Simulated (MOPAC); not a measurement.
# C2H3FSSi (SMILES FC1=C(S)[SiH2]1): PM7

What is the adiabatic ionisation energy of C2H3FSSi at PM7? 

The results are computed with MOPAC 23.2.5.

2 further runs of the same task are left out: 2 set aside as unsound or not needed.

## (1) The system as given

C2H3FSSi has 8 atoms, charge 0, and is taken as a singlet. As SMILES, `FC1=C(S)[SiH2]1`. All atoms were displaced at random from a relaxed shape. The run starts from this shape.

Bond lengths: F1–C2 1.334 Å, C2–C3 1.336 Å, C3–S4 1.690 Å, C2–Si5 1.767 Å, C3–Si5 1.832 Å, S4–H6 1.351 Å, Si5–H7 1.478 Å, Si5–H8 1.528 Å. Some angles: F1–C2–C3 133.0°, F1–C2–Si5 156.2°, C3–C2–Si5 70.9°, C2–C3–S4 143.4°, C2–C3–Si5 65.6°, S4–C3–Si5 151.0°, C2–Si5–C3 43.5°, C3–S4–H6 97.8°, C2–Si5–H7 123.0°, C2–Si5–H8 122.3°.

## (2) A structure relaxation at PM7

mol.mop reads:

```
PM7 DISP CYCLES=300 GNORM=0.02 GRADIENTS PRECISE AUX(PRECISION=6) THREADS=1
optimise of C2H3FSSi

F      1.498892     1.599536     0.031761
C      0.791445     0.468998     0.014637
C     -0.517966     0.214692    -0.063214
S     -2.038733     0.945942    -0.160796
Si     0.537677    -1.278930     0.049436
H     -1.622709     2.231352    -0.178339
H      0.783907    -2.151620    -1.117616
H      0.625581    -2.090120     1.341206
```

Started as:

```sh
$ mopac mol.mop
```

mol.out:

```text
MOPAC v23.2.5
PM7 CALCULATION RESULTS
[...]
 *  GNORM      - EXIT WHEN GRADIENT NORM DROPS BELOW 0.020
[...]
           Empirical Formula: C2 H3 F S Si  =     8 atoms
      MOLECULAR POINT GROUP   :   Cs
[...]
 CYCLE:     1 TIME:   0.008 TIME LEFT:  2.00D  GRAD.:    73.242 HEAT: -4.906142
[...]
 CYCLE:    37 TIME:   0.004 TIME LEFT:  2.00D  GRAD.:     0.016 HEAT: -8.418725
[...]
     SCF FIELD WAS ACHIEVED
[...]
                              SUM =         -8.41873 KCAL/MOL = FINAL HEAT OF FORMATION
          TOTAL ENERGY            =      -1028.78681 EV
          ELECTRONIC ENERGY       =      -2779.75644 EV
          CORE-CORE REPULSION     =       1750.96964 EV
          COSMO AREA              =        134.86 SQUARE ANGSTROMS
          COSMO VOLUME            =        126.24 CUBIC ANGSTROMS
          GRADIENT NORM           =          0.01643          =       0.00581 PER ATOM
          IONIZATION POTENTIAL    =          8.853539 EV
          HOMO LUMO ENERGIES (EV) =         -8.854 -0.774
          NO. OF FILLED LEVELS    =         14
          MOLECULAR WEIGHT        =        106.1896         POINT GROUP:  Cs
[...]
                             CARTESIAN COORDINATES
   1    F        1.638910785     1.511989181     0.039602015
   2    C        0.806530756     0.515176565     0.018781689
   3    C       -0.502029197     0.288654523    -0.053501456
   4    S       -2.080870184     0.872993081    -0.166023285
   5   Si        0.510087272    -1.230101735     0.052388470
   6    H       -1.870982829     2.197827691    -0.193941008
   7    H        0.734686099    -2.079555431    -1.101657884
   8    H        0.591367940    -2.009630460     1.272867142
           Empirical Formula: C2 H3 F S Si  =     8 atoms
      MOLECULAR POINT GROUP   :   Cs
[...]
              NET ATOMIC CHARGES AND DIPOLE CONTRIBUTIONS
  ATOM NO.   TYPE          CHARGE      No. of ELECS.   s-Pop       p-Pop       d-Pop
    1          F          -0.098019        7.0980     1.96306     5.13496
    2          C           0.027589        3.9724     1.09039     2.88202
    3          C          -0.298978        4.2990     1.10211     3.19687
    4          S           0.002789        5.9972     1.86409     3.98759     0.14554
    5         Si           0.103005        3.8970     0.84574     2.88783     0.16342
    6          H           0.150153        0.8498     0.84985
    7          H           0.056730        0.9433     0.94327
    8          H           0.056733        0.9433     0.94327
 DIPOLE           X         Y         Z       TOTAL
 POINT-CHG.    -0.707    -1.184    -0.009     1.379
 HYBRID         0.771     1.177     0.011     1.407
 SUM            0.064    -0.007     0.003     0.064
[...]
 * JOB ENDED NORMALLY *
[...]
```

It took 0.2 s on 1 thread of Intel Xeon Platinum 8375C at 2.90GHz (Ice Lake), shared host.

The path in brief:

| step | energy from the first frame kept (eV) | largest force (eV/Å) |
| --- | --- | --- |
| 0 | 0.0000 | 1.9577 |
| 2 | -0.0766 | 3.6284 |
| 4 | -0.1023 | 0.6097 |
| 6 | -0.1146 | 0.2269 |
| 8 | -0.1283 | 1.0629 |
| 10 | -0.1401 | 0.1810 |
| 12 | -0.1460 | 0.1544 |
| 14 | -0.1492 | 0.0890 |
| 16 | -0.1504 | 0.0627 |
| 18 | -0.1514 | 0.0400 |
| 20 | -0.1520 | 0.0310 |
| 22 | -0.1523 | 0.0210 |
| 24 | -0.1523 | 0.0079 |
| 26 | -0.1523 | 0.0019 |
| 28 | -0.1523 | 0.0029 |
| 30 | -0.1523 | 0.0010 |
| 32 | -0.1523 | 0.0010 |
| 34 | -0.1523 | 0.0016 |
| 36 | -0.1523 | 0.0005 |

After the run. Bond lengths: F1–C2 1.299 Å, C2–C3 1.330 Å, C3–S4 1.687 Å, C2–Si5 1.771 Å, C3–Si5 1.828 Å, S4–H6 1.342 Å, Si5–H7 1.450 Å, Si5–H8 1.450 Å. Some angles: F1–C2–C3 139.7°, F1–C2–Si5 149.7°, C3–C2–Si5 70.6°, C2–C3–S4 149.9°, C2–C3–Si5 66.0°, S4–C3–Si5 144.1°, C2–Si5–C3 43.3°, C3–S4–H6 101.4°, C2–Si5–H7 122.4°, C2–Si5–H8 122.4°.

## (3) The doublet cation: a structure relaxation at PM7

job.mop reads:

```
PM7 CYCLES=300 DISP GNORM=0.05 UHF DOUBLET CHARGE=1 AUX(PRECISION=9) THREADS=1
C2H3FSSi charge 1

F      1.638911 +1     1.511989 +1     0.039602 +1
C      0.806531 +1     0.515177 +1     0.018782 +1
C     -0.502029 +1     0.288655 +1    -0.053501 +1
S     -2.080870 +1     0.872993 +1    -0.166023 +1
Si     0.510087 +1    -1.230102 +1     0.052388 +1
H     -1.870983 +1     2.197828 +1    -0.193941 +1
H      0.734686 +1    -2.079555 +1    -1.101658 +1
H      0.591368 +1    -2.009630 +1     1.272867 +1
```

Started as:

```sh
$ mopac job.mop
```

job.out:

```text
MOPAC v23.2.5
PM7 CALCULATION RESULTS
[...]
 *  GNORM      - EXIT WHEN GRADIENT NORM DROPS BELOW 0.050
[...]
           Empirical Formula: C2 H3 F S Si  =     8 atoms
      MOLECULAR POINT GROUP   :   Cs
[...]
 CYCLE:     1 TIME:   0.008 TIME LEFT:  2.00D  GRAD.:   107.862 HEAT:  184.3902
[...]
 CYCLE:    26 TIME:   0.004 TIME LEFT:  2.00D  GRAD.:     0.024 HEAT:  181.1220
[...]
     SCF FIELD WAS ACHIEVED
[...]
                              SUM =        181.12202 KCAL/MOL = FINAL HEAT OF FORMATION
          TOTAL ENERGY            =      -1020.56837 EV
          ELECTRONIC ENERGY       =      -2782.04419 EV
          CORE-CORE REPULSION     =       1761.47582 EV
          COSMO AREA              =        134.02 SQUARE ANGSTROMS
          COSMO VOLUME            =        125.61 CUBIC ANGSTROMS
          GRADIENT NORM           =          0.02396          =       0.00847 PER ATOM
          IONIZATION POTENTIAL    =         14.248531 EV
          ALPHA SOMO LUMO (EV)    =        -14.249 -5.820
          BETA  SOMO LUMO (EV)    =        -15.697 -7.555
          NO. OF ALPHA ELECTRONS  =         14
          NO. OF BETA  ELECTRONS  =         13
          MOLECULAR WEIGHT        =        106.1896         POINT GROUP:  Cs
[...]
                             CARTESIAN COORDINATES
   1    F        1.564569703     1.547363461     0.034102219
   2    C        0.827852873     0.494940046     0.020604328
   3    C       -0.522136686     0.290470512    -0.054857878
   4    S       -2.012190813     0.880320030    -0.162245261
   5   Si        0.504724403    -1.257370687     0.052898382
   6    H       -1.863737888     2.206834782    -0.193144176
   7    H        0.712642247    -2.078900412    -1.131718561
   8    H        0.565698019    -2.006659705     1.300401478
           Empirical Formula: C2 H3 F S Si  =     8 atoms
      MOLECULAR POINT GROUP   :   Cs
[...]
              NET ATOMIC CHARGES AND DIPOLE CONTRIBUTIONS
  ATOM NO.   TYPE          CHARGE      No. of ELECS.   s-Pop       p-Pop       d-Pop
    1          F          -0.045908        7.0459     1.96281     5.08310
    2          C           0.263195        3.7368     1.15782     2.57899
    3          C          -0.659802        4.6598     1.10279     3.55701
    4          S           0.795594        5.2044     1.81339     3.19191     0.19911
    5         Si           0.305056        3.6949     0.89720     2.64513     0.15261
    6          H           0.110101        0.8899     0.88990
    7          H           0.115888        0.8841     0.88411
    8          H           0.115876        0.8841     0.88412
 DIPOLE           X         Y         Z       TOTAL
 POINT-CHG.    -4.075    -1.571    -0.200     4.372
 HYBRID         0.727     1.692    -0.007     1.841
 SUM           -3.348     0.120    -0.207     3.357
[...]
                    (S**2)  =    0.800623
[...]
 * JOB ENDED NORMALLY *
[...]
```

It took 0.16 s on 1 thread of Intel Xeon Platinum 8375C at 2.90GHz (Ice Lake), shared host.

Step by step:

| step | energy from the first frame kept (eV) | largest force (eV/Å) |
| --- | --- | --- |
| 0 | 0.0000 | 3.3570 |
| 2 | -0.0547 | 2.2698 |
| 4 | -0.1289 | 0.3223 |
| 6 | -0.1376 | 0.1819 |
| 8 | -0.1401 | 0.0731 |
| 10 | -0.1407 | 0.0418 |
| 12 | -0.1415 | 0.0482 |
| 14 | -0.1416 | 0.0164 |
| 16 | -0.1417 | 0.0080 |
| 18 | -0.1417 | 0.0047 |
| 20 | -0.1417 | 0.0032 |
| 22 | -0.1417 | 0.0043 |
| 24 | -0.1417 | 0.0019 |
| 25 | -0.1417 | 0.0007 |

After the run. Bond lengths: F1–C2 1.285 Å, C2–C3 1.367 Å, C3–S4 1.606 Å, C2–Si5 1.782 Å, C3–Si5 1.861 Å, S4–H6 1.335 Å, Si5–H7 1.457 Å, Si5–H8 1.457 Å. Some angles: F1–C2–C3 133.6°, F1–C2–Si5 155.4°, C3–C2–Si5 71.0°, C2–C3–S4 149.8°, C2–C3–Si5 64.9°, S4–C3–Si5 145.2°, C2–Si5–C3 44.0°, C3–S4–H6 105.3°, C2–Si5–H7 120.9°, C2–Si5–H8 120.9°.

## (4) Results

At PM7:

```
                                                               quantity           value
                                    run 1, PM7: total energy at the end    -37.80722 Eh
                                              run 1, PM7: dipole moment          0.06 D
                                                run 1, PM7: HOMO energy        -8.85 eV
                                                run 1, PM7: LUMO energy        -0.77 eV
                                              run 1, PM7: HOMO–LUMO gap         8.08 eV
                                          run 1, PM7: dispersion energy    -1.50 kJ/mol
                                          run 1, PM7: heat of formation   -8.4 kcal/mol
                                doublet cation: total energy at the end    -37.50520 Eh
                             doublet cation: HOMO energy (over α and β)       -14.25 eV
                             doublet cation: LUMO energy (over α and β)        -7.55 eV
                                      doublet cation: dispersion energy    -1.42 kJ/mol
                                      doublet cation: heat of formation  181.1 kcal/mol
                                                   doublet cation: ⟨S²⟩           0.801
adiabatic ionisation energy (to the doublet cation, no zero-point term)        8.219 eV
```

In words: The adiabatic ionisation energy (to the doublet cation, no zero-point term) is 8.22 eV (793 kJ/mol). The optimisation (run 1, PM7) took 36 steps and changed the energy by -0.152 eV. The optimisation (doublet cation) took 25 steps and changed the energy by -0.142 eV.
